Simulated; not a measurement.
# KNb2W2: one candidate of a structure search, part 4 of 4

The task: take a trial cell of KNb2W2 to zero force and stress.

DFT PBE, scalar-relativistic, plane waves, PAW.

## 6. Variant: mp_grid.grid [12, 12, 12], lower_state_search standard

File input.yaml:

```yaml
crystal:
  lattice:
    - [4.7822001702, 0.0, 0.0]
    - [0.0, 4.7822001702, 0.0]
    - [0.0, 0.0, 5.0368203098]
  atoms:
    - { symbol: K, position: [0.5, 0.5, 0.5] }
    - { symbol: Nb, position: [0.0, 0.0, 0.5], spin: 0.87 }
    - { symbol: Nb, position: [0.5, 0.5, 0.0] }
    - { symbol: W, position: [0.0, 0.5, 0.0] }
    - { symbol: W, position: [0.5, 0.0, 0.0] }
basis:
  ecutwfc: 420
kpoints:
  mp_grid: { grid: [12, 12, 12] }
hamiltonian:
  xc: pbe
scf:
  occupations: { method: gaussian, width: 0.1 }
  lower_state_search: standard
output:
  forces: true
  eigenvalues: true
  stress: true
magnetization:
  spin_polarized: true
```

On the command line:

```console
> dft run input.yaml --threads 1 --pin off --max-ram 2560MiB --backend cpu --events-out ev --progress --plain --runs-dir out
```

Output:

```text
Warning: RAYON_NUM_THREADS=1 ignored (pool sized by the plan → 1); use --threads N
Engine: dft, x86_64-unknown-linux-gnu
Pseudopotentials: kind: paw
Pseudopotential: K, paw, valence charge 9, recommended cutoff 420 eV (normal), K.paw
Pseudopotential: Nb, paw, valence charge 13, recommended cutoff 420 eV (normal), Nb.paw
Pseudopotential: W, paw, valence charge 14, recommended cutoff 420 eV (normal), W.paw
Functional definition: PBE
  parameter kappa = 0.804
  parameter beta = 0.06672455060314922
  exchange = pbe_x(kappa = kappa, mu = beta*pi^2/3)
  correlation = pbe_c(beta = beta)
Crystal: 5 atoms, lattice volume = 115.189 Å³
Basis set: ecut = 420 eV, 2233 PW (Γ), exchange–correlation on 64×64×72 points (8 copies of the dense FFT grid, shifted against one another)
Bands: 39, of which v1, the nominal top of the filled ones, is band 32 counted from 1 (31 counted from 0)
Symmetry: 16 space group operations
Space group: P4/mmm (ITA 123), of the structure as read, at distance tolerance 4.9e-5 Å
Magnetic group: BNS 123.339 (UNI 999), of the structure as read, at distance tolerance 4.9e-5 Å
k-points: 196 of 1728
Non-local potential: K, projectors of the file, l = 0: 3, l = 1: 2, l = 2: 2
Non-local potential: Nb, projectors of the file, l = 0: 3, l = 1: 2, l = 2: 2, l = 3: 1
Non-local potential: W, projectors of the file, l = 0: 3, l = 1: 2, l = 2: 2, l = 3: 1
PAW form: soft (Blöchl's): semilocal exchange-correlation on the pseudo side does not see the compensation charge
PAW one-centre angular grid: K, 110 points (default); XC on 64 Gauss nodes
PAW one-centre angular grid: Nb, 590 points (default); XC on 64 Gauss nodes
PAW one-centre angular grid: W, 590 points (default); XC on 64 Gauss nodes
Initial density: superposition of atomic densities (chi_scale 0.1, normalization cell, long waves kept (reshape's long-wave potential 0.00 eV rms))
Starting moments: Σ|m| = 0.87 μB on 1 of 5 sites
Initial wavefunctions: pseudopotential atomic-orbital guess
Functional: x = pbe(κ = 0.804, μ = 0.2195149727645171), c = pbe(β = 0.06672455060314922)
SCF iter   1: F=—  HF=-31403.185047 eV  |F-HF|=—  |Δ(HF+E_count)|=         —  Δρ=4.98e-2 (↑4.98e-2 ↓4.66e-2)  dr2=2.76e1  dr2_m=1.88e-2  M=0.512 μB ∫|m|=0.837 μB  β_m=0.30  ethr=3.10e-3  ⟨swp⟩=5.9  Hψ=63621  notcnv=0
Mixer restart at iter 1: flushing history
preconditioner: auto → Kerker (q_TF=auto, 2.467 Å⁻¹)  [metal: Δε(μ)=0.001 eV  Ē_g=6.508 eV  σ=0.100 eV  W_gap=0.01  n_scr=26 (ndim 8)  ℏωp=18.6 eV  f_vac=0.000  D(μ)=4.48/eV (n_scr^D=32)]
spin=Collinear: Kerker preconditioning applied to the charge; magnetization (m = ρ↑ − ρ↓) channel mixes plain (no charge-response kernel on spin).
SCF iter   2: F=—  HF=-31400.558157 eV  |F-HF|=—  |Δ(HF+E_count)|=    2.63e0  Δρ=2.56e-2 (↑2.56e-2 ↓2.33e-2)  dr2=6.15e0  dr2_m=8.62e-3  M=0.572 μB ∫|m|=0.841 μB  β_m=0.40  ethr=3.10e-3  ⟨swp⟩=3.0  Hψ=27390  notcnv=0  defer=534
SCF iter   3: F=—  HF=-31399.997385 eV  |F-HF|=—  |Δ(HF+E_count)|=   5.61e-1  Δρ=1.22e-2 (↑1.22e-2 ↓1.22e-2)  dr2=1.27e0  dr2_m=2.61e-3  M=0.629 μB ∫|m|=0.861 μB  β_m=0.62  ethr=3.10e-3  ⟨swp⟩=2.7  Hψ=23150  notcnv=0  defer=532
SCF iter   4: F=—  HF=-31399.670788 eV  |F-HF|=—  |Δ(HF+E_count)|=   3.27e-1  Δρ=7.02e-3 (↑7.02e-3 ↓3.91e-3)  dr2=2.38e-1  dr2_m=8.89e-3  M=0.751 μB ∫|m|=1.088 μB  β_m=0.70  ethr=2.01e-3  ⟨swp⟩=2.6  Hψ=24914  notcnv=0  defer=447
SCF iter   5: F=—  HF=-31399.757987 eV  |F-HF|=—  |Δ(HF+E_count)|=   8.72e-2  Δρ=4.53e-3 (↑4.53e-3 ↓1.81e-3)  dr2=6.84e-2  dr2_m=6.43e-3  M=0.807 μB ∫|m|=1.217 μB  β_m=0.85  ethr=3.78e-4  ⟨swp⟩=2.1  Hψ=21064  notcnv=0  defer=448
SCF iter   6: F=—  HF=-31399.770546 eV  |F-HF|=—  |Δ(HF+E_count)|=   1.26e-2  Δρ=1.43e-3 (↑1.31e-3 ↓1.43e-3)  dr2=8.10e-3  dr2_m=1.29e-3  M=0.866 μB ∫|m|=1.420 μB  β_m=0.93  ethr=1.09e-4  ⟨swp⟩=2.1  Hψ=25267  notcnv=0  defer=453
SCF iter   7: F=—  HF=-31399.772708 eV  |F-HF|=—  |Δ(HF+E_count)|=   2.16e-3  Δρ=8.87e-4 (↑3.78e-4 ↓8.87e-4)  dr2=1.46e-3  dr2_m=3.19e-4  M=0.886 μB ∫|m|=1.544 μB  β_m=0.96  ethr=1.29e-5  ⟨swp⟩=2.0  Hψ=23066  notcnv=0  defer=436
SCF iter   8: F=—  HF=-31399.773064 eV  |F-HF|=—  |Δ(HF+E_count)|=   3.56e-4  Δρ=5.71e-4 (↑5.71e-4 ↓1.73e-4)  dr2=6.74e-4  dr2_m=1.31e-4  M=0.897 μB ∫|m|=1.641 μB  β_m=0.98  ethr=2.32e-6  ⟨swp⟩=2.2  Hψ=23056  notcnv=0  defer=434
SCF iter   9: F=—  HF=-31399.773289 eV  |F-HF|=—  |Δ(HF+E_count)|=   2.25e-4  Δρ=2.40e-4 (↑2.40e-4 ↓1.65e-4)  dr2=3.42e-5  dr2_m=4.08e-5  M=0.900 μB ∫|m|=1.684 μB  β_m=0.99  ethr=1.07e-6  ⟨swp⟩=2.2  Hψ=20250  notcnv=0  defer=433
SCF iter  10: F=—  HF=-31399.773118 eV  |F-HF|=—  |Δ(HF+E_count)|=   1.71e-4  Δρ=5.00e-5 (↑5.00e-5 ↓4.76e-5)  dr2=4.99e-6  dr2_m=1.94e-6  M=0.903 μB ∫|m|=1.728 μB  β_m=1.00  ethr=5.42e-8  ⟨swp⟩=2.7  Hψ=29396  notcnv=0  defer=433
SCF iter  11: F=—  HF=-31399.773123 eV  |F-HF|=—  |Δ(HF+E_count)|=   4.94e-6  Δρ=2.69e-5 (↑2.69e-5 ↓1.42e-5)  dr2=8.87e-7  dr2_m=3.72e-7  M=0.903 μB ∫|m|=1.740 μB  β_m=1.00  ethr=7.93e-9  ⟨swp⟩=2.1  Hψ=27218  notcnv=0  defer=432
SCF iter  12: F=—  HF=-31399.773124 eV  |F-HF|=—  |Δ(HF+E_count)|=   7.99e-7  Δρ=6.75e-6 (↑6.75e-6 ↓3.64e-6)  dr2=1.01e-7  dr2_m=1.38e-8  M=0.904 μB ∫|m|=1.745 μB  β_m=1.00  ethr=1.41e-9  ⟨swp⟩=2.4  Hψ=26690  notcnv=0  defer=432
SCF iter  13: F=—  HF=-31399.773124 eV  |F-HF|=—  |Δ(HF+E_count)|=   2.31e-8  Δρ=2.03e-6 (↑2.03e-6 ↓1.09e-6)  dr2=1.51e-8  dr2_m=8.19e-10  M=0.904 μB ∫|m|=1.745 μB  β_m=1.00  ethr=1.60e-10  ⟨swp⟩=2.1  Hψ=24554  notcnv=0  defer=432
SCF iter  14: F=-31399.773124 eV  HF=-31399.773124 eV  |F-HF|=3.71e-9  |Δ(HF+E_count)|=   1.75e-9  Δρ=8.36e-7 (↑8.36e-7 ↓5.89e-7)  dr2=4.83e-9  dr2_m=3.96e-11  M=0.904 μB ∫|m|=1.745 μB  ethr=2.39e-11  ⟨swp⟩=7.7  Hψ=53713  notcnv=0
SCF 1 converged in 14 iterations: F = -31399.773124 eV  dr2 = 4.83e-9
the search or the solves at the SCF's close seem to have found levels that the self-consistency loop had missed (the run counts 1). By its estimate they hold under 1e-12 electrons; where the run keeps them, the occupations were computed again with them
SCF converged after 14 iterations
Magnetization: 0.9042 μB (31.9521 up, 31.0479 down)
Absolute magnetization: 1.7450 μB (∫|ρ↑−ρ↓|, with the PAW one-centre terms)
Spin contamination: 0.1969 ħ² per cell (⟨S²⟩ above its minimum at these occupations)
Per-site moments (μB) at R_I (Å): [(0.013206214225604723, 1.03884418889625), (1.0796536406937802, 1.3948795448527016), (0.013678708018599424, 0.98632878510375), (-0.11847278084576883, 0.98632878510375), (-0.11847278084576887, 0.98632878510375)]
Free energy (F): -31399.773124 eV
Harris-Foulkes:  -31399.773124 eV  (|F-HF|=3.71e-9)
Internal energy: -31399.747642 eV  (E = F + TS)
E sigma→0 (E₀):  -31399.760383 eV
Entropy (-TS):   -0.025482 eV (-5.096 meV/atom)
Fermi energy:    12.837803 eV
--- Per-component energies (eV) ---
  E_band       = -732.795742
  E_kinetic    = 1938.833007
  E_local      = -4651.261533  (includes V_loc(G=0)·N_el)
  E_nonlocal   = 267.637608
  E_hartree    = 1633.729926
  E_xc         = -1011.463089
  E_vxc        = -1057.200244  (∫ρ·V_xc dr)
  E_paw        = -24057.425711  (= ΣΔE_a)
  E_vpaw       = -498.264921  (= ΣTr[D̂ρ^β])
  E_aug_tail   = -0.000108  (compensation charges beyond the density's cutoff)
  E_ewald      = -5519.797742
  E_smearing   = -0.025482  (= −TS)
  E_closure    = 0.000000  (closes the sum)
  Σ components = -31399.773124   (vs F -31399.773124, Δ=0.00e0)
--- Forces (eV/Å), atoms counted from 1 ---
  atom   1  K      0.00000000     0.00000000     0.00000000
  atom   2  Nb    -0.00000000     0.00000000     0.00000000
  atom   3  Nb     0.00000000    -0.00000000     0.00000000
  atom   4  W      0.00000000    -0.00000000     0.00000000
  atom   5  W     -0.00000000     0.00000000     0.00000000
  max |Σ_I F_I| component: 1.16e-28 eV/Å
--- Stress (GPa, compression-positive) ---
        0.519684       0.000000       0.000000
        0.000000       0.519684       0.000000
        0.000000       0.000000      -0.190954
  P = ⅓ Tr σ = 0.2828 GPa (2.828 kbar)
--- Band table (eV; the first three rows and the last of 392) ---
  k-point 0 ↑: bands = ["-61.0164", "-61.0075", "-43.0075", "-41.6242", "-25.6739", "-25.6739", "-25.2366", "-25.2366", "-25.1573", "-25.1284", "-19.0775", "-19.0775", "-18.9667", "-18.0859", "-17.7928", "-17.5387", "-17.5387", "-1.6952", "-1.1693", "-1.1693", "6.9733", "8.3131", "8.6415", "9.2060", "9.2060", "9.6774", "10.5089", "10.6773", "12.0522", "12.0522", "12.5128", "13.0124", "14.3181", "14.3697", "14.7494", "15.0298", "15.0298", "15.1645", "15.1645"]
  k-point 1 ↑: bands = ["-61.0164", "-61.0075", "-43.0075", "-41.6242", "-25.6739", "-25.6739", "-25.2366", "-25.2366", "-25.1573", "-25.1284", "-19.0776", "-19.0776", "-18.9669", "-18.1876", "-17.6831", "-17.5387", "-17.5387", "-1.7337", "-1.1725", "-1.1725", "7.0133", "8.3182", "8.6439", "9.2402", "9.2402", "9.6897", "10.5337", "10.7214", "12.0672", "12.0672", "12.4978", "13.0780", "14.1107", "14.3799", "14.6059", "14.6059", "14.6964", "15.1976", "15.5700"]
  k-point 2 ↑: bands = ["-61.0164", "-61.0075", "-43.0075", "-41.6241", "-25.6739", "-25.6739", "-25.2366", "-25.2366", "-25.1574", "-25.1285", "-19.0776", "-19.0776", "-18.9673", "-18.3478", "-17.5386", "-17.5386", "-17.5008", "-1.8373", "-1.1812", "-1.1812", "7.1266", "8.3323", "8.6503", "9.3370", "9.3370", "9.7254", "10.5961", "10.8517", "12.1070", "12.1070", "12.4567", "13.1501", "13.7363", "14.1420", "14.1420", "14.4270", "14.5282", "15.1979", "15.9712"]
  k-point 195 ↓: bands = ["-61.0832", "-61.0832", "-42.3740", "-41.6429", "-25.4709", "-25.4693", "-25.4090", "-25.2927", "-25.2679", "-25.2679", "-18.6971", "-18.4481", "-18.2504", "-18.2504", "-18.0219", "-18.0219", "-17.0540", "-2.2191", "-1.2202", "-1.2202", "9.6929", "9.6929", "10.3880", "10.7899", "11.0069", "12.0069", "12.0069", "12.2955", "12.2955", "12.9632", "13.0453", "13.2981", "13.2981", "13.4436", "13.6539", "13.8068", "14.1781", "14.8504", "14.8504"]
```

Wall time 2.2 min (1 thread of Intel Xeon 6975P-C (Granite Rapids), shared host); peak memory 1.3 GiB.

| run | ending | energy change | pressure (GPa) | gap (eV) | abs. moment (μB) | force (eV/Å) | cycles | time |
| --- | --- | --- | --- | --- | --- | --- | --- | --- |
| step 5 | converged | 0 | 0.0 | 0.00 | 1.75 | 0.00 | - | 3.2 min |
| variant | converged | +1.7 meV/atom | 0.3 | 0.00 | 1.75 | 0.00 | 14 | 2.2 min |

Changing the k-point mesh and search for lower states moves the energy by +1.7 meV/atom.

## 7. Summary of results

This closing draws on all 4 parts. Changes of volume or cell count from the first structure of part 1.

```
                              quantity                                                                      value
symmetry at the end (tolerance 0.05 Å)                                               space group P4/mmm (No. 123)
                     conventional cell  a = 4.782 Å, b = 4.782 Å, c = 5.037 Å, α = 90.00°, β = 90.00°, γ = 90.00°
                                volume                                                              23.04 Å³/atom
              energy over the elements                                                              +2.45 eV/atom
                       gap on the mesh                                                               none (metal)
                          total moment                                                               0.95 μB/cell
```

What this shows: The space group P4/mmm (No. 123) is kept, and the volume per atom shrinks by 3.2 % from the first guess. With a positive formation energy it can't be a ground state. No finished test with a distortion of lower symmetry is shown, so the end may be a saddle point. The runs treat W without spin-orbit coupling. Other magnetic orders were not searched.
